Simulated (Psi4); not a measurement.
# Br2 (bromine) at DLPNO-MP2/aug-cc-pVDZ (density fitting with def2-universal-jkfit, density fitting for correlation, pno convergence tight, sweep point 3), part 2 of 2

Psi4 1.11. The steps go on from the part before.

### Step 3. The distorted shape, same level

Input file run.py:

```python
import psi4

psi4.set_memory(1600000000)
psi4.set_num_threads(1)
psi4.core.set_output_file('br2.out', False)

geom = psi4.geometry("""
0 1
Br     4.78060647    -1.59875932     2.44941009
Br    -1.83866572     0.61489798    -0.94206627
units au
symmetry c1
""")

psi4.set_options({
    'basis': 'aug-cc-pVDZ',
    'puream': True,
    'scf_type': 'df',
    'num_frozen_docc': 18,
    'pno_convergence': 'tight',
    'df_basis_scf': 'def2-universal-jkfit',
})

e_tot, wfn = psi4.energy('dlpno-mp2', molecule=geom, return_wfn=True)
print(f'total energy {e_tot:.8f} hartree = {e_tot * 27.211386:.5f} eV')
```

Command:

```bash
python run.py
```

br2.out:

```text
=> Loading Basis Set <=

    Name: AUG-CC-PVDZ
    Role: ORBITAL
    Keyword: BASIS

         ---------------------------------------------------------
                                   SCF
                              RHF Reference
                        1 Threads,   1525 MiB Core
         ---------------------------------------------------------

  ==> Geometry <==

    Molecular point group: c1
    Full point group: D_inf_h

    Geometry (in Bohr), charge = 0, multiplicity = 1:

       Center              X                  Y                   Z               Mass
    ------------   -----------------  -----------------  -----------------  -----------------
         BR           3.879985659367    -0.000000000000    -0.000000000000    78.918337600000
         BR          -3.879985659367     0.000000000000     0.000000000000    78.918337600000

  Running in c1 symmetry.

  Rotational constants: A = ************  B =      0.02534  C =      0.02534 [cm^-1]
  Rotational constants: A = ************  B =    759.53321  C =    759.53321 [MHz]
  Nuclear repulsion =  157.861408204237733

  Charge       = 0
  Multiplicity = 1
  Electrons    = 70
  Nalpha       = 35
  Nbeta        = 35

  ==> Algorithm <==

  SCF Algorithm Type is DF.
  DIIS enabled.
  MOM disabled.
  Fractional occupation disabled.
  Guess Type is SAD.
  Energy threshold   = 1.00e-08
  Density threshold  = 1.00e-08
  Integral threshold = 1.00e-12

  ==> Primary Basis <==

  Basis Set: AUG-CC-PVDZ
    Blend: AUG-CC-PVDZ
    Number of shells: 28
    Number of basis functions: 72
    Number of Cartesian functions: 78
    Spherical Harmonics?: true
    Max angular momentum: 2

   => Loading Basis Set <=

    Name: DEF2-UNIVERSAL-JKFIT
    Role: JKFIT
    Keyword: DF_BASIS_SCF

  ==> Integral Setup <==

  DFHelper Memory: AOs need 0.024 GiB; user supplied 1.118 GiB.
  SCF_SUBTYPE=INCORE selected. In-core MEM_DF algorithm will be used.
  Using in-core AOs.

  ==> MemDFJK: Density-Fitted J/K Matrices <==

    J tasked:                   Yes
    K tasked:                   Yes
    wK tasked:                   No
    Memory [MiB]:              1144
    Algorithm:                 Core
    Schwarz Cutoff:           1E-12
    Mask sparsity (%):       1.7361
    Fitting Condition:        1E-10

   => Auxiliary Basis Set <=

  Basis Set: DEF2-UNIVERSAL-JKFIT
    Blend: DEF2-UNIVERSAL-JKFIT
    Number of shells: 120
    Number of basis functions: 532
    Number of Cartesian functions: 742
    Spherical Harmonics?: true
    Max angular momentum: 5

  Minimum eigenvalue in the overlap matrix is 2.0708184276E-02.
  Reciprocal condition number of the overlap matrix is 7.1692948600E-03.
    Using symmetric orthogonalization.

  ==> Pre-Iterations <==

  SCF Guess: Superposition of Atomic Densities via on-the-fly atomic UHF (no occupation information).

   -------------------------
    Irrep   Nso     Nmo
   -------------------------
     A         72      72
   -------------------------
    Total      72      72
   -------------------------

  ==> Iterations <==

                           Total Energy        Delta E     RMS |[F,P]|

   @DF-RHF iter SAD: -5140.78329468776792   -5.14078e+03   0.00000e+00
   @DF-RHF iter   1: -5144.46881136248248   -3.68552e+00   8.92775e-03 DIIS/ADIIS
   @DF-RHF iter   2: -5144.59306968429792   -1.24258e-01   2.33835e-03 DIIS/ADIIS
   @DF-RHF iter   3: -5144.60161827448792   -8.54859e-03   1.21881e-04 DIIS/ADIIS
   @DF-RHF iter   4: -5144.60177151376865   -1.53239e-04   2.76046e-05 DIIS
   @DF-RHF iter   5: -5144.60177949032095   -7.97655e-06   6.35233e-06 DIIS
   @DF-RHF iter   6: -5144.60177970572931   -2.15408e-07   6.28818e-07 DIIS
   @DF-RHF iter   7: -5144.60177971004305   -4.31373e-09   1.23410e-07 DIIS
   @DF-RHF iter   8: -5144.60177971018311   -1.40062e-10   1.32365e-08 DIIS
   @DF-RHF iter   9: -5144.60177971017856    4.54747e-12   1.23432e-09 DIIS
  Energy and wave function converged.

  ==> Post-Iterations <==

    Orbital Energies [Eh]
    ---------------------

    Doubly Occupied:

       1A   -490.138991     2A   -490.138991     3A    -65.272639
       4A    -65.272638     5A    -58.630352     6A    -58.630352
       7A    -58.627690     8A    -58.627690     9A    -58.627690
      10A    -58.627690    11A     -9.919560    12A     -9.919560
      13A     -7.534807    14A     -7.534806    15A     -7.521340
      16A     -7.521340    17A     -7.521339    18A     -7.521339
      19A     -3.272558    20A     -3.272514    21A     -3.267071
      22A     -3.267071    23A     -3.267054    24A     -3.267054
      25A     -3.250730    26A     -3.250730    27A     -3.250729
      28A     -3.250729    29A     -1.014133    30A     -1.006590
      31A     -0.460215    32A     -0.460215    33A     -0.456077
      34A     -0.456077    35A     -0.374147

    Virtual:

      36A     -0.203692    37A      0.097909    38A      0.107947
      39A      0.113468    40A      0.113468    41A      0.140548
      42A      0.140548    43A      0.149721    44A      0.215147
      45A      0.330778    46A      0.351959    47A      0.351959
      48A      0.384717    49A      0.384717    50A      0.393142
      51A      0.393142    52A      0.421026    53A      0.421026
      54A      0.490654    55A      0.797899    56A      0.825854
      57A      0.825854    58A      0.841306    59A      0.841306
      60A      0.871403    61A      0.914171    62A      0.977427
      63A      1.132102    64A      1.132102    65A      1.171494
      66A      1.172594    67A      1.172594    68A      1.185595
      69A      1.185595    70A      1.218887    71A      1.218887
      72A      1.336938

    Final Occupation by Irrep:
              A
    DOCC [    35 ]
    NA   [    35 ]
    NB   [    35 ]

  @DF-RHF Final Energy: -5144.60177971017856

   => Energetics <=

    Nuclear Repulsion Energy =            157.8614082042377333
    One-Electron Energy =               -7476.0613630068819475
    Two-Electron Energy =                2173.5981750924656808
    Total Energy =                      -5144.6017797101785618

Computation Completed

Properties will be evaluated at   0.000000,   0.000000,   0.000000 [a0]

Properties computed using the SCF density matrix

 Multipole Moments:

 ------------------------------------------------------------------------------------
     Multipole            Electronic (a.u.)      Nuclear  (a.u.)        Total (a.u.)
 ------------------------------------------------------------------------------------

 L = 1.  Multiply by 2.5417464519 to convert [e a0] to [Debye]
 Dipole X            :          0.0000003            0.0000000            0.0000003
 Dipole Y            :         -0.0000000            0.0000000           -0.0000000
 Dipole Z            :          0.0000000            0.0000000            0.0000000
 Magnitude           :                                                    0.0000003

 ------------------------------------------------------------------------------------

	total time  =          4 seconds =       0.07 minutes

  //>>>>>>>>>>>>>>>>>>>>>>>>>>>>>>>>>>>//
  //             DLPNO-MP2             //
  //<<<<<<<<<<<<<<<<<<<<<<<<<<<<<<<<<<<//

   => Loading Basis Set <=

    Name: (AUG-CC-PVDZ AUX)
    Role: RIFIT
    Keyword: DF_BASIS_MP2

   --------------------------------------------
                     DLPNO-MP2
   --------------------------------------------

  DLPNO convergence set to TIGHT.

  Detailed DLPNO thresholds and cutoffs:
    T_CUT_DO     = 5.000e-03
    T_CUT_PNO    = 1.000e-09
    T_CUT_DO_IJ  = 1.000e-05
    T_CUT_PRE    = 1.000e-06
    T_CUT_DO_PRE = 3.000e-02
    T_CUT_MKN    = 1.000e-03
    T_CUT_CLMO   = 1.000e-04
    T_CUT_CPAO   = 1.000e-04
    S_CUT        = 1.000e-08
    F_CUT        = 1.000e-05

  ==> Boys Localizer <==

    Convergence =   1.000E-12
    Maxiter     =        1000

    Iteration                   Metric       Residual
    @Boys    0   2.3598054310326858E-02              -
    @Boys    1   2.1169455511340414E+02   8.969848E+03
    @Boys    2   2.4722585935527880E+02   1.678423E-01
    @Boys    3   2.4978983555985948E+02   1.037099E-02
    @Boys    4   2.4998547023995374E+02   7.831971E-04
    @Boys    5   2.5000558981517133E+02   8.048298E-05
    @Boys    6   2.5000724132356953E+02   6.605886E-06
    @Boys    7   2.5000735825413719E+02   4.677087E-07
    @Boys    8   2.5000737362949337E+02   6.149961E-08
    @Boys    9   2.5000737461537008E+02   3.943391E-09
    @Boys   10   2.5000737515248971E+02   2.148415E-09
    @Boys   11   2.5000737570357936E+02   2.204294E-09
    @Boys   12   2.5000737625595801E+02   2.209449E-09
    @Boys   13   2.5000737698078163E+02   2.899209E-09
    @Boys   14   2.5000737770398246E+02   2.892718E-09
    @Boys   15   2.5000737880284544E+02   4.395322E-09
    @Boys   16   2.5000737959393513E+02   3.164265E-09
    @Boys   17   2.5000738000269430E+02   1.634988E-09
    @Boys   18   2.5000738036419361E+02   1.445955E-09
    @Boys   19   2.5000738060897268E+02   9.790874E-10
    @Boys   20   2.5000738081782464E+02   8.353832E-10
    @Boys   21   2.5000738104100841E+02   8.927087E-10
    @Boys   22   2.5000738127637666E+02   9.414452E-10
    @Boys   23   2.5000738148447306E+02   8.323610E-10
    @Boys   24   2.5000738164519069E+02   6.428516E-10
    @Boys   25   2.5000738178601631E+02   5.632858E-10
    @Boys   26   2.5000738193278281E+02   5.870486E-10
    @Boys   27   2.5000738208179339E+02   5.960248E-10
    @Boys   28   2.5000738222993647E+02   5.925548E-10
    @Boys   29   2.5000738236183869E+02   5.275933E-10
    @Boys   30   2.5000738249385566E+02   5.280523E-10
    @Boys   31   2.5000738260118445E+02   4.293025E-10
    @Boys   32   2.5000738271734747E+02   4.646384E-10
    @Boys   33   2.5000738282193970E+02   4.183566E-10
    @Boys   34   2.5000738290818441E+02   3.449687E-10
    @Boys   35   2.5000738299125189E+02   3.322601E-10
    @Boys   36   2.5000738306926903E+02   3.120593E-10
    @Boys   37   2.5000738315318182E+02   3.356413E-10
    @Boys   38   2.5000738321629248E+02   2.524352E-10
    @Boys   39   2.5000738328730418E+02   2.840384E-10
    @Boys   40   2.5000738334173536E+02   2.177183E-10
    @Boys   41   2.5000738339695727E+02   2.208811E-10
    @Boys   42   2.5000738344764326E+02   2.027380E-10
    @Boys   43   2.5000738349878657E+02   2.045672E-10
    @Boys   44   2.5000738353312900E+02   1.373657E-10
    @Boys   45   2.5000738357218393E+02   1.562151E-10
    @Boys   46   2.5000738360571049E+02   1.341023E-10
    @Boys   47   2.5000738363159780E+02   1.035462E-10
    @Boys   48   2.5000738366440572E+02   1.312278E-10
    @Boys   49   2.5000738369282217E+02   1.136624E-10
    @Boys   50   2.5000738372231177E+02   1.179549E-10
    @Boys   51   2.5000738374697053E+02   9.863213E-11
    @Boys   52   2.5000738376647496E+02   7.801540E-11
    @Boys   53   2.5000738378516439E+02   7.475553E-11
    @Boys   54   2.5000738380216183E+02   6.798772E-11
    @Boys   55   2.5000738381876553E+02   6.641287E-11
    @Boys   56   2.5000738383421643E+02   6.180175E-11
    @Boys   57   2.5000738384913171E+02   5.965939E-11
    @Boys   58   2.5000738386192452E+02   5.116973E-11
    @Boys   59   2.5000738387437599E+02   4.980439E-11
    @Boys   60   2.5000738388419100E+02   3.925888E-11
    @Boys   61   2.5000738389360123E+02   3.763980E-11
    @Boys   62   2.5000738390292568E+02   3.729671E-11
    @Boys   63   2.5000738390980422E+02   2.751333E-11
    @Boys   64   2.5000738391767447E+02   3.148009E-11
    @Boys   65   2.5000738392478851E+02   2.845532E-11
    @Boys   66   2.5000738393081215E+02   2.409385E-11
    @Boys   67   2.5000738393609606E+02   2.113501E-11
    @Boys   68   2.5000738394078633E+02   1.876050E-11
    @Boys   69   2.5000738394595552E+02   2.067618E-11
    @Boys   70   2.5000738395086350E+02   1.963132E-11
    @Boys   71   2.5000738395544380E+02   1.832066E-11
    @Boys   72   2.5000738395924955E+02   1.522256E-11
    @Boys   73   2.5000738396276347E+02   1.405526E-11
    @Boys   74   2.5000738396621028E+02   1.378685E-11
    @Boys   75   2.5000738396907408E+02   1.145486E-11
    @Boys   76   2.5000738397177054E+02   1.078549E-11
    @Boys   77   2.5000738397369614E+02   7.702169E-12
    @Boys   78   2.5000738397616544E+02   9.876934E-12
    @Boys   79   2.5000738397792813E+02   7.050536E-12
    @Boys   80   2.5000738397992009E+02   7.967620E-12
    @Boys   81   2.5000738398149795E+02   6.311252E-12
    @Boys   82   2.5000738398303326E+02   6.141068E-12
    @Boys   83   2.5000738398465617E+02   6.491440E-12
    @Boys   84   2.5000738398603730E+02   5.524335E-12
    @Boys   85   2.5000738398707520E+02   4.151493E-12
    @Boys   86   2.5000738398809182E+02   4.066344E-12
    @Boys   87   2.5000738398919745E+02   4.422401E-12
    @Boys   88   2.5000738399019932E+02   4.007343E-12
    @Boys   89   2.5000738399118308E+02   3.934926E-12
    @Boys   90   2.5000738399197238E+02   3.157104E-12
    @Boys   91   2.5000738399264534E+02   2.691797E-12
    @Boys   92   2.5000738399323942E+02   2.376212E-12
    @Boys   93   2.5000738399392034E+02   2.723629E-12
    @Boys   94   2.5000738399453451E+02   2.456586E-12
    @Boys   95   2.5000738399508546E+02   2.203754E-12
    @Boys   96   2.5000738399554209E+02   1.826439E-12
    @Boys   97   2.5000738399597552E+02   1.733673E-12
    @Boys   98   2.5000738399637791E+02   1.609531E-12
    @Boys   99   2.5000738399676248E+02   1.538251E-12
    @Boys  100   2.5000738399714936E+02   1.547460E-12
    @Boys  101   2.5000738399750702E+02   1.430593E-12
    @Boys  102   2.5000738399776702E+02   1.039976E-12
    @Boys  103   2.5000738399804590E+02   1.115462E-12
    @Boys  104   2.5000738399824908E+02   8.127232E-13

    Boys Localizer converged.

  ==> Forming Local MO Domains <==

    Auxiliary BFs per Local MO:
      Average =  183 AUX BFs (1 atoms)
      Min     =  130 AUX BFs (1 atoms)
      Max     =  260 AUX BFs (2 atoms)

    Projected AOs per Local MO:
      Average =   72 PAOs (2 atoms)
      Min     =   72 PAOs (2 atoms)
      Max     =   72 PAOs (2 atoms)

    Local MOs per Local MO:
      Average =   17 LMOs
      Min     =   17 LMOs
      Max     =   17 LMOs

    Screened 0 of 289 LMO pairs (0.00 %)
             0 pairs met overlap criteria
             101 pairs met energy criteria

    Screened LMO pair energy =  0.000000000000

  ==> Merging LMO Domains into LMO Pair Domains <==

    Auxiliary BFs per Local MO pair:
      Average =  237 AUX BFs (1 atoms)
      Min     =  130 AUX BFs (1 atoms)
      Max     =  260 AUX BFs (2 atoms)

    Local MOs per Local MO pair:
      Average =   17 LMOs
      Min     =   17 LMOs
      Max     =   17 LMOs

    Projected AOs per Local MO pair:
      Average =   72 PAOs (2 atoms)
      Min     =   72 PAOs (2 atoms)
      Max     =   72 PAOs (2 atoms)

    Coefficient sparsity in AO -> LMO transform:   0.00 %
    Coefficient sparsity in AO -> PAO transform:   0.00 %
    Coefficient sparsity in combined transforms:   0.00 %

    Storing transformed LMO/PAO integrals in sparse format.
    Required memory: 0.002 GiB (0.00 % reduction from dense format)

  ==> Transforming 3-Index Integrals to LMO/PAO basis <==

  ==> Forming Pair Natural Orbitals <==

    Natural Orbitals per Local MO pair:
      Avg:  23 NOs
      Min:   5 NOs
      Max:  37 NOs

    PNO truncation energy = -0.000000022684

  ==> Local MP2 <==

    E_CONVERGENCE = 1.00e-06
    R_CONVERGENCE = 1.00e-06

                     Corr. Energy    Delta E     Max R
  @LMP2 iter   0:  -0.316834375425 -3.168e-01  1.006e-03
  @LMP2 iter   1:  -0.333255578362 -1.642e-02  6.871e-04
  @LMP2 iter   2:  -0.336167369945 -2.912e-03  1.983e-04
  @LMP2 iter   3:  -0.337194986047 -1.028e-03  6.325e-05
  @LMP2 iter   4:  -0.337245855221 -5.087e-05  1.500e-05
  @LMP2 iter   5:  -0.337250441273 -4.586e-06  7.757e-06
  @LMP2 iter   6:  -0.337251389033 -9.478e-07  3.795e-06
  @LMP2 iter   7:  -0.337251620956 -2.319e-07  9.647e-07

  Total DLPNO-MP2 Correlation Energy:  -0.337251643640
    MP2 Correlation Energy:            -0.337251620956
    LMO Truncation Correction:          0.000000000000
    PNO Truncation Correction:         -0.000000022684

	total time  =          2 seconds =       0.03 minutes
```

Standard output:

```text
total energy -5144.93903135 hartree = -140000.92193 eV
```

It took 8.4 s on 1 thread of Intel Xeon at 2.70GHz, shared host; peak memory 0.29 GiB.

### Step 4. What came out

What follows sums up all 2 parts.

Level: DLPNO-MP2/aug-cc-pVDZ (density fitting with def2-universal-jkfit, density fitting for correlation, pno convergence tight, sweep point 3), 18 core orbitals frozen.

```
                                                           quantity           value
                                          first shape: total energy  -5145.03684 Eh
                   first shape: HOMO energy (Hartree–Fock orbitals)       -11.11 eV
                   first shape: LUMO energy (Hartree–Fock orbitals)        -0.25 eV
                 first shape: HOMO–LUMO gap (Hartree–Fock orbitals)        10.86 eV
          first shape: correlation energy (18 core orbitals frozen)      -276.1 mEh
                                      distorted shape: total energy  -5144.93903 Eh
               distorted shape: HOMO energy (Hartree–Fock orbitals)       -10.18 eV
               distorted shape: LUMO energy (Hartree–Fock orbitals)        -5.54 eV
             distorted shape: HOMO–LUMO gap (Hartree–Fock orbitals)         4.64 eV
      distorted shape: correlation energy (18 core orbitals frozen)      -337.3 mEh
energy change with the Br1–Br2 bond stretched from 2.281 to 4.106 Å        2.662 eV
```

**Reading.** One bond (distorted shape) is far stretched, which a spin-restricted single reference describes badly; perturbation theory on it can break down and give far too much correlation. With the Br1–Br2 bond stretched from 2.281 to 4.106 Å the energy rises by 2.66 eV (257 kJ/mol). The first shape isn't relaxed at this level, so the change isn't measured from a minimum. A restricted reference can't describe the breaking bond well at this length.
